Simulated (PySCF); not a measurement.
# CH3BCl2OSi: core binding energies at several levels of theory

How much do the core binding energies of CH3BCl2OSi (`O=C[SiH2]B(Cl)Cl`) depend on the level of theory, and what does each level cost?

The runs use PySCF 2.14.0, with density-fitted response routines of our own; the level of theory stands in each step. All values are computed, except where a source is named. Atoms count from 0, in the outputs and in this text.

## (1) Starting geometry

9 atoms, charge 0, multiplicity 1; geometry from: GFN2-xTB. The atoms were then displaced at random by about 0.01 Å, so the start is not that level's minimum.

Bonds of the start (Å): O0–C1 1.19, C1–Si2 1.92, Si2–B3 2.03, B3–Cl4 1.70, B3–Cl5 1.70, C1–H6 1.10, Si2–H7 1.47, Si2–H8 1.45.

## (2) Geometry optimisation at PBE0-D3(BJ)/def2-SVP

The job: settings as JSON, then the geometry in Å.

```
{"job": {"xc": "PBE0", "basis": "def2-SVP", "d3": "d3bj", "grid": 1, "shake": 0.01, "kind": "geom"}, "charge": 0, "multiplicity": 1}
O     -1.446820     1.177810    -1.159950
C     -1.579450     0.326150    -0.345280
Si    -0.099080    -0.545050     0.513890
B      1.657370     0.203630    -0.183210
Cl     2.313390     1.622900     0.472660
Cl     2.440110    -0.520960    -1.508830
H     -2.577470    -0.012850    -0.043980
H     -0.327690    -0.307730     1.943470
H     -0.322540    -1.961060     0.277490
```

Run with:

```sh
> OMP_NUM_THREADS=1 python probes_run.py task.json out
```

The driver reads the jobs from task.json and runs them one after another.

The log of the run:

```text
step   0  E = -1348.85747548  max force = 0.027383
step   1  E = -1348.86264782  max force = 0.008895
step   2  E = -1348.86300775  max force = 0.004479
step   3  E = -1348.86313181  max force = 0.002015
step   4  E = -1348.86319416  max force = 0.000482
step   5  E = -1348.86320064  max force = 0.000300
optimisation converged
```

Wall time 24 s (1 thread of Arm Neoverse V2, shared host); peak memory 0.45 GiB.

Relaxation path:

```tsv
step	energy from step 0 (eV)	largest force component (eV/Å)
0	0.0000	1.4081
1	-0.1407	0.4574
2	-0.1505	0.2303
3	-0.1539	0.1036
4	-0.1556	0.0248
5	-0.1558	0.0154
```

Distances of close pairs at the start and the end, largest changes first:

```tsv
bond	before (Å)	after (Å)	change (Å)
B3–Cl4	1.696	1.745	+0.050
Si2–H8	1.453	1.496	+0.044
B3–Cl5	1.701	1.745	+0.043
C1–H6	1.096	1.126	+0.030
Si2–H7	1.467	1.496	+0.029
C1–Si2	1.921	1.943	+0.022
O0–C1	1.186	1.205	+0.019
Si2–B3	2.033	2.019	-0.014
```

The end geometry stands in the next job.

```tsv
at the end point	value
rotational constants (GHz, main isotopes)	2.065, 1.198, 1.011
dipole moment (D)	2.11
```

## (3) Core holes by ΔSCF: SCAN, X2C

The job: settings as JSON, then the geometry in Å.

```
{"job": {"kind": "xps"}, "charge": 0, "multiplicity": 1}
O     -0.367373     1.357924    -0.962480
C     -0.566179     0.506745    -0.132537
Si     0.897139    -0.392486     0.775070
B      2.557662     0.419769    -0.037041
Cl     3.210585     1.906546     0.602366
Cl     3.312759    -0.306819    -1.431758
H     -1.621347     0.214978     0.132629
H      0.755431    -0.131042     2.241621
H      0.754042    -1.862432     0.534265
```

With the program's defaults for keys left out, this is: delta-SCF UKS SCAN, pcX-2 on the ionised atom, pcseg-1 elsewhere, spin-free X2C.

The log of the run:

```text
ground state, core basis on atom 0 (O), 142 functions
  cycle   1  E = -1352.94442597  |g| = 7.89e-01
  cycle   2  E = -1350.41086150  |g| = 2.64e+00
  cycle   3  E = -1353.02020087  |g| = 3.60e-01
  cycle   4  E = -1353.05445200  |g| = 2.06e-01
  cycle   5  E = -1353.06247160  |g| = 8.25e-02
  cycle   6  E = -1353.06429478  |g| = 2.68e-02
  cycle   7  E = -1353.06446332  |g| = 1.05e-02
  cycle   8  E = -1353.06449536  |g| = 2.41e-03
  cycle   9  E = -1353.06449950  |g| = 4.29e-04
  E(ground) = -1353.10879627 Eh
hole in O 1s of atom 0
  cycle   1  E = -1332.43598630  |g| = 2.22e+00
  cycle   2  E = -1330.85370150  |g| = 2.42e+00
  cycle   3  E = -1332.36212317  |g| = 1.06e+00
  cycle   4  E = -1332.27596428  |g| = 9.12e-01
  cycle   5  E = -1333.13822300  |g| = 4.24e-01
  cycle   6  E = -1333.22976402  |g| = 2.29e-01
  cycle   7  E = -1333.26328031  |g| = 1.01e-01
  cycle   8  E = -1333.27136119  |g| = 2.56e-02
  cycle   9  E = -1333.27176855  |g| = 8.06e-03
  cycle  10  E = -1333.27180254  |g| = 3.78e-03
  cycle  11  E = -1333.27181092  |g| = 1.42e-03
  cycle  12  E = -1333.27181032  |g| = 4.69e-04
  E(ion) = -1333.31634554 Eh   <S^2> = 0.7688   hole on atom = 1.000   binding energy = 538.580 eV
ground state, core basis on atom 1 (C), 142 functions
  cycle   1  E = -1353.03992450  |g| = 7.83e-02
  cycle   2  E = -1353.03646200  |g| = 1.43e-01
  cycle   3  E = -1353.04027170  |g| = 3.45e-02
  cycle   4  E = -1353.04049534  |g| = 8.28e-03
  cycle   5  E = -1353.04051314  |g| = 9.37e-04
  cycle   6  E = -1353.04051391  |g| = 2.61e-04
  E(ground) = -1353.08656194 Eh
hole in C 1s of atom 1
  cycle   1  E = -1341.69335813  |g| = 1.49e+00
  cycle   2  E = -1339.24358110  |g| = 2.33e+00
  cycle   3  E = -1339.95938628  |g| = 1.43e+00
  cycle   4  E = -1341.08063314  |g| = 1.16e+00
  cycle   5  E = -1342.20719197  |g| = 3.10e-01
  cycle   6  E = -1342.23703475  |g| = 2.11e-01
  cycle   7  E = -1342.25312949  |g| = 8.72e-02
  cycle   8  E = -1342.25660625  |g| = 5.23e-02
  cycle   9  E = -1342.25847623  |g| = 2.37e-02
  cycle  10  E = -1342.25898811  |g| = 1.53e-02
  cycle  11  E = -1342.25919762  |g| = 7.66e-03
  cycle  12  E = -1342.25928484  |g| = 4.75e-03
  cycle  13  E = -1342.25933805  |g| = 2.95e-03
  cycle  14  E = -1342.25937431  |g| = 3.52e-03
  cycle  15  E = -1342.25938303  |g| = 3.46e-03
  cycle  16  E = -1342.25937222  |g| = 3.31e-03
  cycle  17  E = -1342.25931756  |g| = 2.83e-03
  cycle  18  E = -1342.25931771  |g| = 2.34e-03
  cycle  19  E = -1342.25931838  |g| = 1.30e-03
  cycle  20  E = -1342.25931978  |g| = 1.38e-03
  cycle  21  E = -1342.25931911  |g| = 5.45e-04
  cycle  22  E = -1342.25932031  |g| = 3.49e-04
  E(ion) = -1342.30334672 Eh   <S^2> = 0.8710   hole on atom = 1.000   binding energy = 293.426 eV
ground state, core basis on atom 2 (Si), 153 functions
  cycle   1  E = -1353.12814358  |g| = 2.86e-01
  cycle   2  E = -1353.12779771  |g| = 5.68e-02
  cycle   3  E = -1353.12507353  |g| = 1.27e-01
  cycle   4  E = -1353.12830499  |g| = 1.37e-02
  cycle   5  E = -1353.12833425  |g| = 2.42e-03
  cycle   6  E = -1353.12833437  |g| = 5.40e-04
  cycle   7  E = -1353.12833574  |g| = 1.68e-04
  E(ground) = -1353.13305304 Eh
hole in Si 1s of atom 2
  cycle   1  E = -1284.18918384  |g| = 4.35e+00
  cycle   2  E = -1283.77835296  |g| = 2.38e+00
  cycle   3  E = -1284.14569610  |g| = 1.43e+00
  cycle   4  E = -1285.06988555  |g| = 6.81e-01
  cycle   5  E = -1285.21236810  |g| = 3.08e-01
  cycle   6  E = -1285.25052505  |g| = 1.14e-01
  cycle   7  E = -1285.25749568  |g| = 3.89e-02
  cycle   8  E = -1285.25837370  |g| = 8.79e-03
  cycle   9  E = -1285.25841562  |g| = 3.14e-03
  cycle  10  E = -1285.25842152  |g| = 7.13e-04
  cycle  11  E = -1285.25842169  |g| = 2.49e-04
  E(ion) = -1285.26975766 Eh   <S^2> = 0.7527   hole on atom = 1.000   binding energy = 1846.654 eV
hole in Si 2p of atom 2
  cycle   1  E = -1348.84684820  |g| = 1.24e+00
  cycle   2  E = -1348.32426257  |g| = 1.42e+00
  cycle   3  E = -1348.89844240  |g| = 7.75e-01
  cycle   4  E = -1349.15753869  |g| = 2.27e-01
  cycle   5  E = -1349.17053701  |g| = 1.21e-01
  cycle   6  E = -1349.17810824  |g| = 4.16e-02
  cycle   7  E = -1349.17910857  |g| = 9.00e-03
  cycle   8  E = -1349.17914811  |g| = 3.64e-03
  cycle   9  E = -1349.17915658  |g| = 9.21e-04
  cycle  10  E = -1349.17915807  |g| = 2.51e-04
  E(ion) = -1349.19451832 Eh   <S^2> = 0.7524   hole on atom = 1.002   binding energy = 107.173 eV
  2p3/2 = 106.974 eV   2p1/2 = 107.597 eV
ground state, core basis on atom 3 (B), 142 functions
  cycle   1  E = -1353.02978055  |g| = 6.36e-02
  cycle   2  E = -1353.02823583  |g| = 8.49e-02
  cycle   3  E = -1353.03040022  |g| = 1.71e-02
  cycle   4  E = -1353.03047815  |g| = 7.46e-03
  cycle   5  E = -1353.03048405  |g| = 2.28e-03
  cycle   6  E = -1353.03048690  |g| = 2.08e-04
  E(ground) = -1353.07915026 Eh
hole in B 1s of atom 3
  cycle   1  E = -1345.31107725  |g| = 1.17e+00
  cycle   2  E = -1342.66207505  |g| = 2.39e+00
  cycle   3  E = -1345.54043272  |g| = 6.48e-01
  cycle   4  E = -1344.57196253  |g| = 1.24e+00
  cycle   5  E = -1345.70705081  |g| = 2.56e-01
  cycle   6  E = -1345.58017098  |g| = 4.42e-01
  cycle   7  E = -1345.74538119  |g| = 1.62e-01
  cycle   8  E = -1345.71137909  |g| = 2.40e-01
  cycle   9  E = -1345.70705205  |g| = 2.50e-01
  cycle  10  E = -1345.72136931  |g| = 2.18e-01
  cycle  11  E = -1345.71323885  |g| = 2.42e-01
  cycle  12  E = -1345.70753271  |g| = 2.57e-01
  cycle  13  E = -1345.72018430  |g| = 2.28e-01
  cycle  14  E = -1345.75456729  |g| = 9.64e-02
  cycle  15  E = -1345.74292476  |g| = 1.56e-01
  cycle  16  E = -1345.76071528  |g| = 3.53e-02
  cycle  17  E = -1345.76179952  |g| = 1.14e-02
  cycle  18  E = -1345.76188647  |g| = 3.34e-03
  cycle  19  E = -1345.76187716  |g| = 5.22e-03
  cycle  20  E = -1345.76189821  |g| = 9.84e-04
  cycle  21  E = -1345.76189818  |g| = 3.74e-04
  E(ion) = -1345.80509182 Eh   <S^2> = 1.1741   hole on atom = 1.000   binding energy = 197.937 eV
ground state, core basis on atom 4 (Cl), 153 functions
  cycle   1  E = -1353.22182572  |g| = 4.86e-01
  cycle   2  E = -1353.22185022  |g| = 5.65e-02
  cycle   3  E = -1353.22126353  |g| = 6.54e-02
  cycle   4  E = -1353.22215201  |g| = 1.87e-02
  cycle   5  E = -1353.22223688  |g| = 5.69e-03
  cycle   6  E = -1353.22224644  |g| = 1.89e-03
  cycle   7  E = -1353.22224495  |g| = 1.13e-04
  E(ground) = -1353.25189758 Eh
hole in Cl 1s of atom 4
  cycle   1  E = -1247.99449634  |g| = 5.47e+00
  cycle   2  E = -1246.61603835  |g| = 2.61e+00
  cycle   3  E = -1234.21238974  |g| = 3.78e+00
  cycle   4  E = -1248.92972348  |g| = 8.07e-01
  cycle   5  E = -1248.75891377  |g| = 1.04e+00
  cycle   6  E = -1249.22722953  |g| = 1.71e-01
  cycle   7  E = -1249.23166796  |g| = 1.29e-01
  cycle   8  E = -1249.24150307  |g| = 2.47e-02
  cycle   9  E = -1249.24193030  |g| = 6.50e-03
  cycle  10  E = -1249.24195246  |g| = 4.60e-03
  cycle  11  E = -1249.24196951  |g| = 1.33e-03
  cycle  12  E = -1249.24196949  |g| = 2.00e-04
  E(ion) = -1249.27939355 Eh   <S^2> = 0.7521   hole on atom = 1.000   binding energy = 2829.236 eV
hole in Cl 2p of atom 4
  cycle   1  E = -1345.12980938  |g| = 1.71e+00
  cycle   2  E = -1343.37016984  |g| = 1.86e+00
  cycle   3  E = -1343.09217993  |g| = 1.58e+00
  cycle   4  E = -1345.52441998  |g| = 3.49e-01
  cycle   5  E = -1345.54864103  |g| = 3.01e-01
  cycle   6  E = -1345.58871981  |g| = 1.37e-01
  cycle   7  E = -1345.59612172  |g| = 4.52e-02
  cycle   8  E = -1345.59713679  |g| = 1.86e-02
  cycle   9  E = -1345.59735669  |g| = 2.37e-03
  cycle  10  E = -1345.59736123  |g| = 6.22e-04
  cycle  11  E = -1345.59736112  |g| = 1.35e-04
  E(ion) = -1345.63573846 Eh   <S^2> = 0.7517   hole on atom = 1.001   binding energy = 207.246 eV
  2p3/2 = 206.658 eV   2p1/2 = 208.312 eV
```

Wall time 31 s (1 thread of Arm Neoverse V2, shared host); peak memory 0.51 GiB.

The holes in one table. −ε is the ground-state orbital energy:

```tsv
hole	stands for	environment	ΔSCF (eV; 2p as the shell's mean)	−ε (eV)	⟨S²⟩
O1s on O0	O0	carbonyl oxygen	538.58	517.3	0.769
C1s on C1	C1	carbonyl carbon	293.43 (doubtful)	276.4	0.871
Si1s on Si2	Si2	silicon bonded to C, B, 2 H	1846.65	1793.7	0.753
Si2p on Si2	Si2	silicon bonded to C, B, 2 H	107.18	96.6	0.752
B1s on B3	B3	boron bonded to 2 Cl, Si	197.94 (doubtful)	183.1	1.174
Cl1s on Cl4	Cl4, Cl5	chlorine bonded to B	2829.24	2764.3	0.752
Cl2p on Cl4	Cl4, Cl5	chlorine bonded to B	207.21	194.2	0.752
```

Each hole run stands for the others of its class of like atoms.

Doubtful: the ion did not converge, its hole moved, or its ⟨S²⟩ is well above 0.75.

With the spin-orbit splitting: Si2 2p3/2 106.97, 2p1/2 107.60 eV; Cl4 2p3/2 206.66, 2p1/2 208.31 eV. The table gives each 2p level as the mean over the whole 2p shell (two parts 2p3/2, one part 2p1/2), which differs a little from the single hole in the log.

## (4) X-ray photoelectron lines: B3LYP, X2C

Same as in step 3 but for these lines:

```diff
@@ -1,2 +1,2 @@
-{"job": {"kind": "xps"}, "charge": 0, "multiplicity": 1}
+{"job": {"kind": "xps", "xc": "B3LYP"}, "charge": 0, "multiplicity": 1}
 O     -0.367373     1.357924    -0.962480
```

With the program's defaults for keys left out, this is: delta-SCF UKS B3LYP, pcX-2 on the ionised atom, pcseg-1 elsewhere, spin-free X2C.

The log of the run:

```text
ground state, core basis on atom 0 (O), 142 functions
  cycle   1  E = -1352.95576061  |g| = 8.28e-01
  cycle   2  E = -1352.25615997  |g| = 2.00e+00
  cycle   3  E = -1353.09065536  |g| = 1.07e-01
  cycle   4  E = -1353.09140667  |g| = 9.67e-02
  cycle   5  E = -1353.09388818  |g| = 1.80e-02
  cycle   6  E = -1353.09397961  |g| = 4.93e-03
  cycle   7  E = -1353.09398542  |g| = 9.44e-04
  cycle   8  E = -1353.09398517  |g| = 2.05e-04
  E(ground) = -1353.09338599 Eh
hole in O 1s of atom 0
  cycle   1  E = -1332.47876922  |g| = 2.23e+00
  cycle   2  E = -1331.07165888  |g| = 2.40e+00
  cycle   3  E = -1332.86127914  |g| = 7.92e-01
  cycle   4  E = -1332.99711656  |g| = 6.28e-01
  cycle   5  E = -1333.27402496  |g| = 2.09e-01
  cycle   6  E = -1333.30384023  |g| = 6.86e-02
  cycle   7  E = -1333.30667675  |g| = 3.21e-02
  cycle   8  E = -1333.30747711  |g| = 6.74e-03
  cycle   9  E = -1333.30751017  |g| = 2.27e-03
  cycle  10  E = -1333.30751392  |g| = 1.01e-03
  cycle  11  E = -1333.30751653  |g| = 4.78e-04
  E(ion) = -1333.30688562 Eh   <S^2> = 0.7600   hole on atom = 1.000   binding energy = 538.418 eV
ground state, core basis on atom 1 (C), 142 functions
  cycle   1  E = -1353.06992930  |g| = 6.56e-02
  cycle   2  E = -1353.06785402  |g| = 1.16e-01
  cycle   3  E = -1353.07037928  |g| = 1.69e-02
  cycle   4  E = -1353.07042897  |g| = 3.68e-03
  cycle   5  E = -1353.07043134  |g| = 1.92e-04
  E(ground) = -1353.06975782 Eh
hole in C 1s of atom 1
  cycle   1  E = -1341.72876205  |g| = 1.50e+00
  cycle   2  E = -1339.49548505  |g| = 2.26e+00
  cycle   3  E = -1342.00164470  |g| = 6.85e-01
  cycle   4  E = -1342.17683462  |g| = 5.25e-01
  cycle   5  E = -1342.26753368  |g| = 1.96e-01
  cycle   6  E = -1342.28247902  |g| = 3.16e-02
  cycle   7  E = -1342.28299602  |g| = 1.36e-02
  cycle   8  E = -1342.28313902  |g| = 6.53e-03
  cycle   9  E = -1342.28319644  |g| = 3.16e-03
  cycle  10  E = -1342.28324608  |g| = 1.80e-03
  cycle  11  E = -1342.28325979  |g| = 1.02e-03
  cycle  12  E = -1342.28326032  |g| = 3.77e-04
  E(ion) = -1342.28254682 Eh   <S^2> = 0.7864   hole on atom = 1.000   binding energy = 293.535 eV
ground state, core basis on atom 2 (Si), 153 functions
  cycle   1  E = -1353.13084024  |g| = 1.63e-01
  cycle   2  E = -1353.13089022  |g| = 3.50e-02
  cycle   3  E = -1353.13083087  |g| = 3.20e-02
  cycle   4  E = -1353.13097500  |g| = 1.61e-02
  cycle   5  E = -1353.13102224  |g| = 1.79e-03
  cycle   6  E = -1353.13102529  |g| = 3.02e-04
  E(ground) = -1353.13058538 Eh
hole in Si 1s of atom 2
  cycle   1  E = -1284.22985080  |g| = 4.39e+00
  cycle   2  E = -1284.27864118  |g| = 2.17e+00
  cycle   3  E = -1284.74799908  |g| = 1.07e+00
  cycle   4  E = -1285.15897130  |g| = 6.34e-01
  cycle   5  E = -1285.30007133  |g| = 1.90e-01
  cycle   6  E = -1285.31546938  |g| = 6.34e-02
  cycle   7  E = -1285.31761416  |g| = 1.75e-02
  cycle   8  E = -1285.31778994  |g| = 3.93e-03
  cycle   9  E = -1285.31779975  |g| = 7.45e-04
  cycle  10  E = -1285.31779976  |g| = 2.30e-04
  E(ion) = -1285.31731745 Eh   <S^2> = 0.7520   hole on atom = 1.000   binding energy = 1845.293 eV
hole in Si 2p of atom 2
  cycle   1  E = -1348.85639826  |g| = 1.23e+00
  cycle   2  E = -1348.66720825  |g| = 1.18e+00
  cycle   3  E = -1349.06388726  |g| = 5.41e-01
  cycle   4  E = -1349.18154118  |g| = 1.68e-01
  cycle   5  E = -1349.19004738  |g| = 6.85e-02
  cycle   6  E = -1349.19242683  |g| = 2.16e-02
  cycle   7  E = -1349.19268983  |g| = 3.79e-03
  cycle   8  E = -1349.19269851  |g| = 1.00e-03
  cycle   9  E = -1349.19269891  |g| = 3.62e-04
  E(ion) = -1349.19219371 Eh   <S^2> = 0.7534   hole on atom = 1.002   binding energy = 107.169 eV
  2p3/2 = 106.952 eV   2p1/2 = 107.570 eV
ground state, core basis on atom 3 (B), 142 functions
  cycle   1  E = -1353.06178798  |g| = 4.03e-02
  cycle   2  E = -1353.06153621  |g| = 3.96e-02
  cycle   3  E = -1353.06196173  |g| = 1.28e-02
  cycle   4  E = -1353.06200783  |g| = 4.22e-03
  cycle   5  E = -1353.06201098  |g| = 1.14e-03
  cycle   6  E = -1353.06200895  |g| = 6.06e-05
  E(ground) = -1353.06167895 Eh
hole in B 1s of atom 3
  cycle   1  E = -1345.32740937  |g| = 1.18e+00
  cycle   2  E = -1342.91409345  |g| = 2.30e+00
  cycle   3  E = -1345.59129791  |g| = 6.05e-01
  cycle   4  E = -1345.54471305  |g| = 6.93e-01
  cycle   5  E = -1345.75907019  |g| = 1.82e-01
  cycle   6  E = -1345.73593716  |g| = 4.64e-01
  cycle   7  E = -1345.76094920  |g| = 3.36e-01
  cycle   8  E = -1345.62531164  |g| = 7.88e-01
  cycle   9  E = -1345.75517274  |g| = 3.56e-01
  cycle  10  E = -1345.47025493  |g| = 1.08e+00
[... 30 cycles left out ...]
  cycle  41  E = -1345.56222155  |g| = 9.20e-01
  cycle  42  E = -1345.77747008  |g| = 7.51e-02
  cycle  43  E = -1345.76116297  |g| = 2.85e-01
  cycle  44  E = -1345.73339530  |g| = 4.36e-01
  cycle  45  E = -1345.74936478  |g| = 3.65e-01
  cycle  46  E = -1345.72336988  |g| = 4.81e-01
  cycle  47  E = -1345.72323467  |g| = 4.81e-01
  cycle  48  E = -1345.70046714  |g| = 5.66e-01
  cycle  49  E = -1345.73530934  |g| = 4.42e-01
  cycle  50  E = -1345.73887050  |g| = 4.18e-01
hole again with damping 0.5
  cycle   1  E = -1345.32740937  |g| = 1.18e+00
  cycle   2  E = -1342.91409345  |g| = 2.30e+00
  cycle   3  E = -1342.48585398  |g| = 1.86e+00
  cycle   4  E = -1331.36423967  |g| = 3.40e+00
  cycle   5  E = -1296.34202960  |g| = 6.05e+00
  cycle   6  E = -1342.53835679  |g| = 2.45e+00
  cycle   7  E = -1345.66313074  |g| = 5.01e-01
  cycle   8  E = -1345.65381429  |g| = 5.26e-01
  cycle   9  E = -1345.76826391  |g| = 9.34e-02
  cycle  10  E = -1345.77152186  |g| = 6.04e-02
[... 60 cycles left out ...]
  cycle  71  E = -1345.76834596  |g| = 2.53e-01
  cycle  72  E = -1345.72317179  |g| = 5.17e-01
  cycle  73  E = -1345.55092469  |g| = 9.64e-01
  cycle  74  E = -1345.55218690  |g| = 9.72e-01
  cycle  75  E = -1345.75751254  |g| = 3.41e-01
  cycle  76  E = -1345.39481749  |g| = 1.21e+00
  cycle  77  E = -1345.61523053  |g| = 8.30e-01
  cycle  78  E = -1345.77619252  |g| = 1.10e-01
  cycle  79  E = -1345.77509621  |g| = 2.13e-02
  cycle  80  E = -1345.77455742  |g| = 1.75e-02
hole again, all orbitals by overlap
  cycle   1  E = -1345.32740937  |g| = 1.18e+00
  cycle   2  E = -1344.38970659  |g| = 1.69e+00
  cycle   3  E = -1345.44620398  |g| = 7.15e-01
  cycle   4  E = -1345.58381432  |g| = 5.76e-01
  cycle   5  E = -1345.65331235  |g| = 4.52e-01
  cycle   6  E = -1345.13420894  |g| = 1.16e+00
  cycle   7  E = -1345.69005108  |g| = 3.29e-01
  cycle   8  E = -1345.74320394  |g| = 3.69e-01
  cycle   9  E = -1345.77094640  |g| = 6.05e-02
  cycle  10  E = -1345.76575649  |g| = 2.54e-01
[... 60 cycles left out ...]
  cycle  71  E = -1345.59095166  |g| = 8.49e-01
  cycle  72  E = -1345.57114182  |g| = 8.96e-01
  cycle  73  E = -1345.77749261  |g| = 4.62e-02
  cycle  74  E = -1345.63081361  |g| = 7.49e-01
  cycle  75  E = -1345.64464793  |g| = 7.21e-01
  cycle  76  E = -1345.63232991  |g| = 7.44e-01
  cycle  77  E = -1345.74121714  |g| = 3.80e-01
  cycle  78  E = -1345.60991072  |g| = 7.97e-01
  cycle  79  E = -1345.57772230  |g| = 8.69e-01
  cycle  80  E = -1345.66986532  |g| = 6.42e-01
  E(ion) = -1345.66956983 Eh   <S^2> = 0.9404   hole on atom = 0.439   binding energy = 201.150 eV
ground state, core basis on atom 4 (Cl), 153 functions
  cycle   1  E = -1353.25098049  |g| = 2.64e-01
  cycle   2  E = -1353.25113040  |g| = 4.07e-02
  cycle   3  E = -1353.25112592  |g| = 2.65e-02
  cycle   4  E = -1353.25121362  |g| = 1.27e-02
  cycle   5  E = -1353.25124482  |g| = 3.21e-03
  cycle   6  E = -1353.25124886  |g| = 4.18e-04
  E(ground) = -1353.25078885 Eh
hole in Cl 1s of atom 4
  cycle   1  E = -1248.11753492  |g| = 5.52e+00
  cycle   2  E = -1247.27243422  |g| = 2.53e+00
  cycle   3  E = -1244.32781082  |g| = 2.37e+00
  cycle   4  E = -1249.29015232  |g| = 3.60e-01
  cycle   5  E = -1249.28567557  |g| = 4.18e-01
  cycle   6  E = -1249.36214136  |g| = 1.14e-01
  cycle   7  E = -1249.36685785  |g| = 4.78e-02
  cycle   8  E = -1249.36787517  |g| = 1.45e-02
  cycle   9  E = -1249.36799093  |g| = 3.93e-03
  cycle  10  E = -1249.36800056  |g| = 1.32e-03
  cycle  11  E = -1249.36800276  |g| = 6.92e-04
  cycle  12  E = -1249.36800252  |g| = 1.34e-04
  E(ion) = -1249.36741516 Eh   <S^2> = 0.7512   hole on atom = 1.000   binding energy = 2826.811 eV
hole in Cl 2p of atom 4
  cycle   1  E = -1345.18380410  |g| = 1.66e+00
  cycle   2  E = -1344.46036139  |g| = 1.62e+00
  cycle   3  E = -1345.40530201  |g| = 6.51e-01
  cycle   4  E = -1345.62351020  |g| = 2.30e-01
  cycle   5  E = -1345.63506634  |g| = 1.70e-01
  cycle   6  E = -1345.64671006  |g| = 5.47e-02
  cycle   7  E = -1345.64802570  |g| = 1.19e-02
  cycle   8  E = -1345.64810235  |g| = 4.34e-03
  cycle   9  E = -1345.64811215  |g| = 8.71e-04
  cycle  10  E = -1345.64811355  |g| = 2.51e-04
  E(ion) = -1345.64765088 Eh   <S^2> = 0.7520   hole on atom = 1.001   binding energy = 206.892 eV
  2p3/2 = 206.254 eV   2p1/2 = 207.904 eV
```

It took 99 s on 1 thread of Arm Neoverse V2, shared host; peak memory 0.62 GiB.

Diagnosis: The run did not converge. Numbers from the part that failed are no properties of the molecule.

[end of part 1 of 4]
